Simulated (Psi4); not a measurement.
**CH5BO2 (SMILES COBO): r2SCAN/6-31+G(d,p) (spherical functions, sweep point 5)**

Aim: the vertical singlet–triplet gap of CH5BO2 at r2SCAN/6-31+G** (spherical functions, sweep point 5), from 2 runs. 

Program for the calculation: Psi4 1.11.

## (1) The structure to begin with

CH5BO2: 9 atoms, total charge 0, spin state singlet. As SMILES, `COBO`. The coordinates come from a PBE0-D4/def2-TZVP relaxation. This is one conformer, not always the lowest.

Bond lengths: C1–O2 1.410 Å, O2–B3 1.356 Å, B3–O4 1.356 Å, C1–H5 1.094 Å, C1–H6 1.092 Å, C1–H7 1.092 Å, B3–H8 1.199 Å, O4–H9 0.962 Å. Some angles: C1–O2–B3 121.7°, O2–B3–O4 119.6°, O2–C1–H5 111.5°, O2–C1–H6 109.2°, O2–C1–H7 109.3°, O2–B3–H8 121.8°, O4–B3–H8 118.6°, B3–O4–H9 112.1°, H5–C1–H6 109.1°, H5–C1–H7 109.0°.

## (2) The energy at r2SCAN/6-31+G(d,p) (spherical functions, sweep point 5)

ch5bo2.dat reads:

```
memory 1600 MB

molecule molecule1 {
  C      0.281800     0.801900    -1.057400
  O     -0.113500     0.454800     0.251000
  B     -0.134900    -0.834100     0.671600
  O     -0.524600    -1.118500     1.938500
  H      0.568100    -0.079800    -1.637600
  H      1.131400     1.486400    -1.006200
  H     -0.544800     1.307500    -1.561700
  H      0.183900    -1.738400    -0.047600
  H     -0.758900    -0.326300     2.432200
  symmetry c1
}

set {
  basis                6-31+G**
  reference            rks
  puream               true
  scf_type             pk
  dft_radial_points    99
  dft_spherical_points 590
}

energy("r2scan")
```

Started as:

```
psi4 -i ch5bo2.dat -o ch5bo2.out -n 1
```

ch5bo2.out:

```text
[...]
  Running in c1 symmetry.
[...]
  Nuclear repulsion =  115.438950461155656
[...]
  Multiplicity = 1
[...]
  Nalpha       = 16
  Nbeta        = 16
[...]
    Number of basis functions: 97
[...]
   @RKS iter   1:  -216.00842738552910   -3.54440e-01   9.53762e-03 DIIS/ADIIS
[...]
   @RKS iter   9:  -216.38878214531533   -5.81630e-08   2.47486e-07 DIIS
[...]
    Orbital Energies [Eh]
    ---------------------
    Doubly Occupied:
       1A    -18.994682     2A    -18.988142     3A    -10.099956
       4A     -6.663389     5A     -1.017347     6A     -0.983897
       7A     -0.671292     8A     -0.529449     9A     -0.490138
      10A     -0.442260    11A     -0.432130    12A     -0.353263
      13A     -0.337982    14A     -0.334113    15A     -0.291576
      16A     -0.272770
[...]
  @RKS Final Energy:  -216.38878214531533
   => Energetics <=
    Nuclear Repulsion Energy =            115.4389504611556561
    One-Electron Energy =                -523.3196857215924638
    Two-Electron Energy =                 219.9689422242805676
    DFT Exchange-Correlation Energy =     -28.4769891091590672
    Empirical Dispersion Energy =           0.0000000000000000
    VV10 Nonlocal Energy =                  0.0000000000000000
    Total Energy =                       -216.3887821453153322
[...]
 Multipole Moments:
 ------------------------------------------------------------------------------------
     Multipole            Electronic (a.u.)      Nuclear  (a.u.)        Total (a.u.)
 ------------------------------------------------------------------------------------
 L = 1.  Multiply by 2.5417464519 to convert [e a0] to [Debye]
 Dipole X            :         -1.0700145            1.1507181            0.0807037
 Dipole Y            :         -1.3599035            1.9946939            0.6347904
 Dipole Z            :          3.6492883           -4.0759431           -0.4266547
 Magnitude           :                                                    0.7690944
[...]
```

Wall time 26 s (1 thread of Intel Xeon 6975P-C (Granite Rapids), shared host); peak memory 0.85 GiB.

## (3) The triplet at the same level

calc.in reads:

```
memory 1.6 GB

molecule geom {
  0 3
  C      0.281800     0.801900    -1.057400
  O     -0.113500     0.454800     0.251000
  B     -0.134900    -0.834100     0.671600
  O     -0.524600    -1.118500     1.938500
  H      0.568100    -0.079800    -1.637600
  H      1.131400     1.486400    -1.006200
  H     -0.544800     1.307500    -1.561700
  H      0.183900    -1.738400    -0.047600
  H     -0.758900    -0.326300     2.432200
  symmetry c1
}

set {
  basis 6-31+G**
  reference uks
  puream true
  scf_type pk
  dft_radial_points 99
  dft_spherical_points 590
  maxiter 100
}

e_tot, wfn = energy('r2scan', return_wfn=True)
print_variables()
```

Started as:

```
psi4 -i calc.in -o calc.out -n 1
```

calc.out:

```text
[...]
  Running in c1 symmetry.
[...]
  Nuclear repulsion =  115.438950461155656
[...]
  Multiplicity = 3
[...]
  Nalpha       = 17
  Nbeta        = 15
[...]
    Number of basis functions: 97
[...]
   @UKS iter   1:  -215.73571818550610   -8.17307e-02   8.84331e-03 ADIIS/DIIS
[...]
   @UKS iter  12:  -216.13077056365668   -4.46549e-08   5.19808e-07 DIIS
[...]
   @S^2 Observed:                2.008723289E+00
[...]
    Orbital Energies [Eh]
    ---------------------
    Alpha Occupied:
       1A    -19.099334     2A    -19.053617     3A    -10.151503
       4A     -6.633240     5A     -1.100652     6A     -1.048073
       7A     -0.729907     8A     -0.571058     9A     -0.544965
      10A     -0.511651    11A     -0.496413    12A     -0.410342
      13A     -0.392682    14A     -0.377613    15A     -0.369143
      16A     -0.309777    17A     -0.046058
    Alpha Virtual:
      18A     -0.019727    19A     -0.002014    20A      0.025590
      21A      0.037452    22A      0.038751    23A      0.062821
      24A      0.069999    25A      0.099591    26A      0.116018
[...]
  @UKS Final Energy:  -216.13077056365668
   => Energetics <=
    Nuclear Repulsion Energy =            115.4389504611556561
    One-Electron Energy =                -521.7056131943513719
    Two-Electron Energy =                 218.4957215323361197
    DFT Exchange-Correlation Energy =     -28.3598293627970683
    Empirical Dispersion Energy =           0.0000000000000000
    VV10 Nonlocal Energy =                  0.0000000000000000
    Total Energy =                       -216.1307705636566823
[...]
 Multipole Moments:
 ------------------------------------------------------------------------------------
     Multipole            Electronic (a.u.)      Nuclear  (a.u.)        Total (a.u.)
 ------------------------------------------------------------------------------------
 L = 1.  Multiply by 2.5417464519 to convert [e a0] to [Debye]
 Dipole X            :         -1.1898435            1.1507181           -0.0391254
 Dipole Y            :         -0.2365903            1.9946939            1.7581036
 Dipole Z            :          3.7480267           -4.0759431           -0.3279164
 Magnitude           :                                                    1.7888511
[...]
```

Wall time 48 s (1 thread of Intel Xeon 6975P-C (Granite Rapids), shared host); peak memory 0.84 GiB.

## (4) Summary of results

At r2SCAN/6-31+G** (spherical functions, sweep point 5):

| quantity | value |
| --- | --- |
| singlet: total energy | -216.38878 Eh |
| singlet: dipole moment | 1.95 D |
| singlet: HOMO energy | -7.42 eV |
| singlet: LUMO energy | 0.28 eV |
| singlet: HOMO–LUMO gap | 7.70 eV |
| triplet: total energy | -216.13077 Eh |
| triplet: dipole moment | 4.55 D |
| triplet: HOMO energy (highest over α and β) | -1.25 eV |
| triplet: ⟨S²⟩ | 2.009 |
| vertical energy of the triplet above the singlet | 7.021 eV |

In words: At this shape the triplet lies 7.02 eV (677 kJ/mol) above the singlet.
